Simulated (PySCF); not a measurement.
# C2H6Hg (dimethylmercury): levels of theory compared

We compute a comparison of 6 runs (B3LYP/def2-SVP, BHLYP/def2-SVP, M06-L/def2-SVP, PBE0/def2-SVP, r2SCAN/def2-SVP, CCSD(T)/def2-SVP) of C2H6Hg (dimethylmercury). 

Program for the calculation: PySCF 2.14.0.

1 further run of the same task is left out (it didn't finish).

## 1. The system as given

C2H6Hg has 9 atoms, charge 0, and is taken as a singlet. As SMILES, `[CH3][Hg][CH3]`. The C1–H6 distance was set to 1.638 Å, away from the relaxed value. At this shape a bond of the SMILES string is far longer than usual.

Bond lengths: C1–Hg2 2.095 Å, Hg2–C3 2.095 Å, C1–H4 1.092 Å, C1–H5 1.092 Å, C3–H7 1.092 Å, C3–H8 1.092 Å, C3–H9 1.092 Å. Angles: C1–Hg2–C3 180.0°, Hg2–C1–H4 110.5°, Hg2–C1–H5 110.5°, Hg2–C3–H7 110.5°, Hg2–C3–H8 110.5°, Hg2–C3–H9 110.5°, H4–C1–H5 108.4°, H7–C3–H8 108.4°, H7–C3–H9 108.4°, H8–C3–H9 108.4°. A long bond or contact: C1–H6 1.638 Å.

## 2. The energy at B3LYP/def2-SVP (core potential) (run 1)

The input, start.xyz:

```xyz
9

C     -0.898260     0.990159    -1.448679
Hg     0.147580    -0.424251    -0.310229
C      1.193410    -1.838681     0.828231
H     -1.799470     0.546569    -1.876809
H     -0.275410     1.360769    -2.265339
H     -1.340990     2.263000    -0.517950
H      0.740010    -2.826351     0.722561
H      2.233360    -1.900321     0.501221
H      1.180340    -1.564981     1.885181
```

The input, input.py:

```python
from pyscf import gto, dft

mol = gto.M(
    atom='start.xyz',
    verbose=3,
    ecp={'Hg': 'def2-svp'},
    basis='def2-svp',
    max_memory=1860,
)

myscf = dft.RKS(mol, xc='b3lyp')
myscf.conv_tol = 1e-10
myscf.grids.level = 5
myscf.kernel()
if not myscf.converged:
    myscf = myscf.newton().run(myscf.mo_coeff, myscf.mo_occ)

e_tot = myscf.e_tot
print(f'total energy: {e_tot:.8f} hartree')
```

Command:

```console
$ OMP_NUM_THREADS=1 python input.py
```

The log of the run:

```text
converged SCF energy = -233.209399169659
total energy: -233.20939917 hartree
```

Run time: 21 s. Hardware: 1 thread of Arm Neoverse V1, shared host; peak memory 0.45 GiB.

## 3. The energy at BHLYP/def2-SVP (core potential) (run 2)

The input, input.py:

```python
from pyscf import gto, dft

mol = gto.M(
    atom=[
    ('C', (-0.898260, 0.990159, -1.448679)),
    ('Hg', (0.147580, -0.424251, -0.310229)),
    ('C', (1.193410, -1.838681, 0.828231)),
    ('H', (-1.799470, 0.546569, -1.876809)),
    ('H', (-0.275410, 1.360769, -2.265339)),
    ('H', (-1.340990, 2.263000, -0.517950)),
    ('H', (0.740010, -2.826351, 0.722561)),
    ('H', (2.233360, -1.900321, 0.501221)),
    ('H', (1.180340, -1.564981, 1.885181)),
],
    ecp={'Hg': 'def2-svp'},
    charge=0,
    basis='def2-svp',
    verbose=3,
    max_memory=1860,
)

mf = dft.RKS(mol, xc='bhandhlyp')
mf.grids.level = 5
mf.conv_tol = 1e-10
mf.kernel()
if not mf.converged:
    mf = mf.newton().run(mf.mo_coeff, mf.mo_occ)

e_tot = mf.e_tot
print('E(%s) = %.9f' % ('BHLYP', e_tot))
```

Command:

```console
$ OMP_NUM_THREADS=1 python input.py
```

The log of the run:

```text
converged SCF energy = -232.953357868275
E(BHLYP) = -232.953357868
```

Run time: 21 s. Hardware: 1 thread of Arm Neoverse V1, shared host; peak memory 0.45 GiB.

Runs 3 to 5 aren't shown in full; the table further down has their settings and results.

## 4. A single-point energy at CCSD(T)/def2-SVP (core potential) (run 6)

The input, job.py:

```python
from pyscf import gto, scf, cc

system = gto.Mole()
system.atom = '''
C       -0.898260       0.990159      -1.448679
Hg       0.147580      -0.424251      -0.310229
C        1.193410      -1.838681       0.828231
H       -1.799470       0.546569      -1.876809
H       -0.275410       1.360769      -2.265339
H       -1.340990       2.263000      -0.517950
H        0.740010      -2.826351       0.722561
H        2.233360      -1.900321       0.501221
H        1.180340      -1.564981       1.885181
'''
system.verbose = 3
system.spin = 0
system.ecp = {'Hg': 'def2-svp'}
system.max_memory = 1860
system.basis = 'def2-svp'
system.build()

mf = scf.RHF(system)
mf.conv_tol = 1e-10
mf.kernel()
if not mf.converged:
    mf = mf.newton().run(mf.mo_coeff, mf.mo_occ)

mycc = cc.CCSD(mf, frozen=2)
mycc.kernel()
e_t = mycc.ccsd_t()
energy = mycc.e_tot + e_t
print('E = %.10f Eh' % energy)
```

Command:

```console
$ OMP_NUM_THREADS=1 python job.py
```

The log of the run:

```text
converged SCF energy = -231.566080760788
E(CCSD) = -232.2686052513288  E_corr = -0.7025244905406872
CCSD(T) correction = -0.020408881678213
E = -232.2890141330 Eh
```

Run time: 85 s. Hardware: 1 thread of Arm Neoverse V1, shared host; peak memory 0.63 GiB.

## 5. Overview of the runs

```
run                              level  integration grid  frozen core orbitals  energy (Eh)  dipole moment (D) of the reference  HOMO energy (eV)  LUMO energy (eV)  wall time
  1    B3LYP/def2-SVP (core potential)                 5                     –  -233.209399                                0.66             -6.87             -0.58       21 s
  2    BHLYP/def2-SVP (core potential)                 5                     –  -232.953358                                0.71             -8.05              0.46       21 s
  3    M06-L/def2-SVP (core potential)                 5                     –  -233.227108                                0.62             -6.08             -0.68       48 s
  4     PBE0/def2-SVP (core potential)                 5                     –  -233.043358                                0.60             -7.11             -0.29       21 s
  5   r2SCAN/def2-SVP (core potential)                 5                     –  -233.163424                                0.63             -6.23             -0.92       45 s
  6  CCSD(T)/def2-SVP (core potential)                 –                     2  -232.289014                                0.91             -9.57              2.45       85 s
```

## 6. Outcome

```
                                          quantity          value
                               run 6: total energy  -232.28901 Eh
       run 6: dipole moment (Hartree–Fock density)         0.91 D
        run 6: HOMO energy (Hartree–Fock orbitals)       -9.57 eV
        run 6: LUMO energy (Hartree–Fock orbitals)        2.45 eV
      run 6: HOMO–LUMO gap (Hartree–Fock orbitals)       12.02 eV
run 6: correlation energy (2 core orbitals frozen)     -722.9 mEh
                             run 6: (T) correction     -20.41 mEh
                              run 6: T1 diagnostic          0.015
```

**Reading.** Over runs 1, 2, 3, 4, 5 the dipole moment (its size) runs from 0.60 D (PBE0/def2-SVP) to 0.71 D (BHLYP/def2-SVP). Over runs 1, 2, 3, 4, 5 the HOMO–LUMO gap runs from 5.31 eV (r2SCAN/def2-SVP) to 8.51 eV (BHLYP/def2-SVP). Totals of different functionals can't be ranked against each other. All runs together took 4 min, the longest 85 s.
